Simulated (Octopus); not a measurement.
# GeHSBr (SMILES [SH][Ge][Br]), step by step, part 2 of 3

Octopus 16.4. Earlier steps stand in the parts before.

## Step 3: The distorted shape: energy and forces at PW92 LDA (scalar, in the pseudopotentials, pseudodojo_lda potentials, box margin 4.99998 angstrom, extra states 0, grid spacing 0.220984 angstrom, mix field default) (run 2)

geometry.xyz

```xyz
4

S     -0.485120     1.334781    -0.696874
Ge    -1.016430    -1.037081    -0.310876
Br     0.837970    -1.654581     1.007924
H      0.663580     1.356881    -0.000174
```

The run is started by

```sh
$ OMP_NUM_THREADS=1 octopus > gs.log
```

What it wrote:

```text
Version                : 16.4
************************** Calculation Mode **************************
Input: [CalculationMode = gs]
Input: [SpinComponents = unpolarized]
******************************* Space ********************************
Octopus will run in 3 dimension(s).
Octopus will treat the system as periodic in 0 dimension(s).
Input: [AllElectronType = no]
Input: [PseudopotentialSet = pseudodojo_lda]
Reading Coordinates from geometry.xyz
****************************** Species *******************************
  Species 'S'
    type             : pseudopotential
    file format      : UPF2
    valence charge   : 6.0
    atomic number    :  16
    form on file     : kleinman-bylander
    lmax             : 2
    llocal           : -1
    projectors per l : 2
    total projectors : 6
    application form : kleinman-bylander
    orbitals         :  4
    bound orbitals   :  4
  Species 'Ge'
    type             : pseudopotential
    file format      : UPF2
    valence charge   : 14.0
    atomic number    :  32
    form on file     : kleinman-bylander
    lmax             : 2
    llocal           : -1
    projectors per l : 2
    total projectors : 6
    application form : kleinman-bylander
    orbitals         :  9
    bound orbitals   :  9
  Species 'Br'
    type             : pseudopotential
    file format      : UPF2
    valence charge   : 7.0
    atomic number    :  35
    form on file     : kleinman-bylander
    lmax             : 2
    llocal           : -1
    projectors per l : 2
    total projectors : 6
    application form : kleinman-bylander
    orbitals         :  4
    bound orbitals   :  4
  Species 'H'
    type             : pseudopotential
    file format      : UPF2
    valence charge   : 1.0
    atomic number    :   1
    form on file     : kleinman-bylander
    lmax             : 1
    llocal           : -1
    projectors per l : 2
    total projectors : 4
    application form : kleinman-bylander
    orbitals         :  1
    bound orbitals   :  1
***************************** Symmetries *****************************
Symmetry elements :
Symmetry group    : C1
Input: [CurvMethod = curv_affine]
Input: [DerivativesStencil = stencil_star]
Input: [SmearingFunction = semiconducting]
Input: [SymmetrizeDensity = no]
******************************* States *******************************
Total electronic charge  =       28.000
Number of states         =       14
States block-size        =        4
************************** Parallelization ***************************
Info: Octopus will run in *serial*
******************************** Grid ********************************
Simulation Box:
  Type = minimum
  Radius  [A] =   5.000
Main mesh:
  Spacing [A] = ( 0.221, 0.221, 0.221)    volume/point [A^3] =      0.01079
  # inner mesh =      86261
  # total mesh =     123668
  Grid Cutoff [eV] =   770.015378    Grid Cutoff [Ry] =    56.595091
Input: [StatesPack = yes]
** Warning:
**   Unknown XC functional for species 'Ge'
Input: [StatesOrthogonalization = cholesky_serial]
Info: the XCFunctional has been selected to match the pseudopotentials
      used in the calculation.
**************************** Theory Level ****************************
Input: [TheoryLevel = kohn_sham]
Exchange-correlation:
  Exchange
    Slater exchange (LDA)
  Correlation
    Perdew & Wang (LDA)
****************************** Hartree *******************************
Input: [DressedOrbitals = no]
The chosen Poisson solver is 'interpolating scaling functions'
Input: [FilterPotentials = filter_TS]
Info: Pseudopotential for S
  Radii for localized parts:
    local part     =  1.2 A
    non-local part =  1.4 A
    orbitals       =  4.6 A
Info: Pseudopotential for Ge
  Radii for localized parts:
    local part     =  1.2 A
    non-local part =  1.5 A
    orbitals       =  5.8 A
Info: Pseudopotential for Br
  Radii for localized parts:
    local part     =  1.3 A
    non-local part =  1.5 A
    orbitals       =  4.4 A
Info: Pseudopotential for H
  Radii for localized parts:
    local part     =  1.0 A
    non-local part =  0.8 A
    orbitals       =  4.6 A
Input: [RelativisticCorrection = non_relativistic]
Input: [DFTULevel = dft_u_none]
Input: [MagneticConstrain = 0]
****************** Approximate memory requirements *******************
Mesh
  global  :       0.9 MiB
  local   :       3.8 MiB
  total   :       4.7 MiB
States
  real    :      13.2 MiB (par_kpoints + par_states + par_domains)
  complex :      26.4 MiB (par_kpoints + par_states + par_domains)
Info: Generating external potential
      done.
Input: [InteractionTiming = timing_exact]
Info: Octopus initialization completed.
Info: Starting calculation mode.
Info: Allocating ground state wave-functions
      Block       1 contains       4 states:       1 -       4
      Block       2 contains       4 states:       5 -       8
      Block       3 contains       4 states:       9 -      12
      Block       4 contains       2 states:      13 -      14
Info: Ground-state allocation done.
Info: Could not find 'restart/gs' directory for restart.
Info: No restart information will be read.
** Warning:
**   Unable to read wavefunctions.
**   Starting from scratch!
**************************** Eigensolver *****************************
Input: [Eigensolver = cg]
Input: [Preconditioner = pre_filter]
Input: [PreconditionerFilterFactor = 0.5000]
Input: [SubspaceDiagonalization = standard]
Input: [MixField = potential] (what to mix during SCF cycles)
Input: [MixingScheme = broyden]
Info: Mixing uses    4 steps and restarts after   20 steps.
Input: [LCAOStart = lcao_states]
Input: [LCAOScaleFactor = 1.000]
Input: [LCAOMaximumOrbitalRadius = 10.58 A]
Info: Double-precision storage for     4 extra orbitals will be allocated.
Info: Unnormalized total charge =     27.998358
Info: Renormalized total charge =     28.000000
Info: Setting up Hamiltonian.
Info: Performing initial LCAO calculation with     18 orbitals.
Info: Getting Hamiltonian matrix elements.
Eigenvalues [eV]
 #st  Spin   Eigenvalue      Occupation
   1   --   -32.435067       2.000000
   2   --   -32.222503       2.000000
   3   --   -31.288169       2.000000
   4   --   -31.220794       2.000000
   5   --   -31.212961       2.000000
   6   --   -21.112517       2.000000
   7   --   -19.477700       2.000000
   8   --   -13.165619       2.000000
   9   --   -11.014812       2.000000
  10   --    -9.176776       2.000000
  11   --    -8.628835       2.000000
  12   --    -8.466968       2.000000
  13   --    -7.965863       2.000000
  14   --    -7.394758       2.000000
Info: Ground-state restart information will be written to 'restart/gs'.
Info: SCF using real wavefunctions.
Info: Starting SCF iteration.
*********************** SCF CYCLE ITER #    1 ************************
 etot  = -3.20111343E+03 abs_ev   =  4.11E+00 rel_ev   =  7.70E-03
 ediff =        1.18E+02 abs_dens =  2.36E+00 rel_dens =  8.42E-02
Converged eigenvectors: 0
#  State  Eigenvalue [eV]  Occupation    Error
      1      -32.554984    2.000000   ( 1.9E-02)
      2      -32.312500    2.000000   ( 1.7E-02)
      3      -31.335219    2.000000   ( 1.3E-02)
      4      -31.267027    2.000000   ( 9.9E-03)
      5      -31.261278    2.000000   ( 1.1E-02)
      6      -21.162515    2.000000   ( 1.4E-02)
      7      -19.812867    2.000000   ( 3.8E-02)
      8      -13.370345    2.000000   ( 2.9E-02)
      9      -11.556612    2.000000   ( 4.9E-02)
     10       -9.354994    2.000000   ( 2.6E-02)
     11       -8.705102    2.000000   ( 1.7E-02)
     12       -8.565918    2.000000   ( 2.0E-02)
     13       -8.045032    2.000000   ( 1.9E-02)
     14       -7.534614    2.000000   ( 3.0E-02)
                                                                     ^
*********************** SCF CYCLE ITER #    2 ************************
 etot  = -3.22110795E+03 abs_ev   =  2.24E+00 rel_ev   =  4.22E-03
 ediff =        7.35E-01 abs_dens =  1.02E+00 rel_dens =  3.64E-02
Converged eigenvectors: 0
#  State  Eigenvalue [eV]  Occupation    Error
      1      -33.357776    2.000000   ( 3.2E-03)
      2      -33.161936    2.000000   ( 2.4E-03)
      3      -32.147164    2.000000   ( 2.9E-03)
      4      -32.118624    2.000000   ( 2.4E-03)
      5      -32.094130    2.000000   ( 2.8E-03)
      6      -20.672232    2.000000   ( 6.0E-03)
      7      -18.498765    2.000000   ( 8.4E-03)
      8      -13.535155    2.000000   ( 1.1E-02)
      9      -10.613169    2.000000   ( 1.0E-02)
     10       -8.794365    2.000000   ( 1.3E-02)
     11       -8.321165    2.000000   ( 7.6E-03)
     12       -8.295371    2.000000   ( 1.5E-02)
     13       -7.106298    2.000000   ( 1.0E-02)
     14       -7.000776    2.000000   ( 9.2E-03)
                                                                     ^
[eigenvalue tables of the cycles between left out]
*********************** SCF CYCLE ITER #    3 ************************
 etot  = -3.20773772E+03 abs_ev   =  8.28E+00 rel_ev   =  1.58E-02
 ediff =        4.91E-01 abs_dens =  2.59E-01 rel_dens =  9.25E-03
*********************** SCF CYCLE ITER #    4 ************************
 etot  = -3.19756972E+03 abs_ev   =  5.27E+00 rel_ev   =  1.02E-02
 ediff =        3.74E-01 abs_dens =  1.27E-01 rel_dens =  4.53E-03
*********************** SCF CYCLE ITER #    5 ************************
 etot  = -3.19197322E+03 abs_ev   =  3.35E+00 rel_ev   =  6.50E-03
 ediff =        2.06E-01 abs_dens =  6.62E-02 rel_dens =  2.36E-03
*********************** SCF CYCLE ITER #    6 ************************
 etot  = -3.19475617E+03 abs_ev   =  7.25E-01 rel_ev   =  1.41E-03
 ediff =        1.02E-01 abs_dens =  7.78E-02 rel_dens =  2.78E-03
*********************** SCF CYCLE ITER #    7 ************************
 etot  = -3.19322657E+03 abs_ev   =  5.21E-01 rel_ev   =  1.01E-03
 ediff =        5.62E-02 abs_dens =  4.35E-02 rel_dens =  1.55E-03
*********************** SCF CYCLE ITER #    8 ************************
 etot  = -3.19339042E+03 abs_ev   =  9.69E-02 rel_ev   =  1.88E-04
 ediff =        6.02E-03 abs_dens =  4.59E-03 rel_dens =  1.64E-04
*********************** SCF CYCLE ITER #    9 ************************
 etot  = -3.19337347E+03 abs_ev   =  1.82E-02 rel_ev   =  3.54E-05
 ediff =        6.23E-04 abs_dens =  2.55E-03 rel_dens =  9.10E-05
*********************** SCF CYCLE ITER #   10 ************************
 etot  = -3.19344793E+03 abs_ev   =  3.88E-02 rel_ev   =  7.53E-05
 ediff =        2.74E-03 abs_dens =  2.46E-03 rel_dens =  8.77E-05
*********************** SCF CYCLE ITER #   11 ************************
 etot  = -3.19344039E+03 abs_ev   =  4.04E-03 rel_ev   =  7.84E-06
 ediff =        2.77E-04 abs_dens =  4.80E-04 rel_dens =  1.71E-05
*********************** SCF CYCLE ITER #   12 ************************
 etot  = -3.19341132E+03 abs_ev   =  8.69E-03 rel_ev   =  1.69E-05
 ediff =        1.07E-03 abs_dens =  9.89E-04 rel_dens =  3.53E-05
*********************** SCF CYCLE ITER #   13 ************************
 etot  = -3.19341640E+03 abs_ev   =  2.45E-03 rel_ev   =  4.76E-06
 ediff =        1.87E-04 abs_dens =  2.24E-04 rel_dens =  7.99E-06
*********************** SCF CYCLE ITER #   14 ************************
 etot  = -3.19342258E+03 abs_ev   =  2.47E-03 rel_ev   =  4.79E-06
 ediff =        2.27E-04 abs_dens =  2.59E-04 rel_dens =  9.24E-06
*********************** SCF CYCLE ITER #   15 ************************
 etot  = -3.19342155E+03 abs_ev   =  5.20E-04 rel_ev   =  1.01E-06
 ediff =        3.78E-05 abs_dens =  3.08E-05 rel_dens =  1.10E-06
*********************** SCF CYCLE ITER #   16 ************************
 etot  = -3.19342040E+03 abs_ev   =  4.69E-04 rel_ev   =  9.12E-07
 ediff =        4.25E-05 abs_dens =  4.76E-05 rel_dens =  1.70E-06
*********************** SCF CYCLE ITER #   17 ************************
 etot  = -3.19342098E+03 abs_ev   =  2.36E-04 rel_ev   =  4.59E-07
 ediff =        2.13E-05 abs_dens =  1.95E-05 rel_dens =  6.98E-07
Converged eigenvectors: 1
#  State  Eigenvalue [eV]  Occupation    Error
      1      -32.517986    2.000000   ( 9.3E-08)
      2      -32.374969    2.000000   ( 2.0E-07)
      3      -31.403655    2.000000   ( 4.4E-07)
      4      -31.308682    2.000000   ( 7.9E-07)
      5      -31.242958    2.000000   ( 1.2E-06)
      6      -20.185628    2.000000   ( 1.1E-07)
      7      -17.909517    2.000000   ( 6.3E-07)
      8      -13.067268    2.000000   ( 2.5E-07)
      9      -10.053497    2.000000   ( 3.9E-07)
     10       -8.365233    2.000000   ( 4.4E-07)
     11       -7.916071    2.000000   ( 3.2E-07)
     12       -7.835508    2.000000   ( 1.6E-07)
     13       -6.668846    2.000000   ( 6.9E-07)
     14       -6.596944    2.000000   ( 2.1E-07)
                                                                     ^
*********************** SCF CYCLE ITER #   18 ************************
 etot  = -3.19342097E+03 abs_ev   =  3.70E-05 rel_ev   =  7.18E-08
 ediff =        2.90E-07 abs_dens =  3.10E-06 rel_dens =  1.11E-07
Converged eigenvectors: 0
#  State  Eigenvalue [eV]  Occupation    Error
      1      -32.517986    2.000000   ( 1.2E-07)
      2      -32.374970    2.000000   ( 8.1E-08)
      3      -31.403657    2.000000   ( 3.8E-07)
      4      -31.308683    2.000000   ( 1.5E-07)
      5      -31.242957    2.000000   ( 1.2E-07)
      6      -20.185626    2.000000   ( 3.1E-08)
      7      -17.909515    2.000000   ( 4.4E-07)
      8      -13.067266    2.000000   ( 8.4E-08)
      9      -10.053494    2.000000   ( 6.8E-08)
     10       -8.365231    2.000000   ( 5.8E-08)
     11       -7.916069    2.000000   ( 7.1E-08)
     12       -7.835506    2.000000   ( 7.8E-08)
     13       -6.668843    2.000000   ( 2.5E-07)
     14       -6.596943    2.000000   ( 9.3E-08)
                                                                     ^
Info: SCF converged in   18 iterations
** Warning:
**   Some of the states are not fully converged!
Info: Number of matrix-vector products:       3278
Octopus emitted 3 warnings.
```

It took 31 s on 1 thread of Intel Xeon Platinum 8259CL at 2.50GHz (Skylake/Cascade Lake), shared host; peak memory 0.11 GiB.

Runs 3 to 9 aren't shown in full; the table further down has their settings and results.

(Part 2 of 3 ends here.)
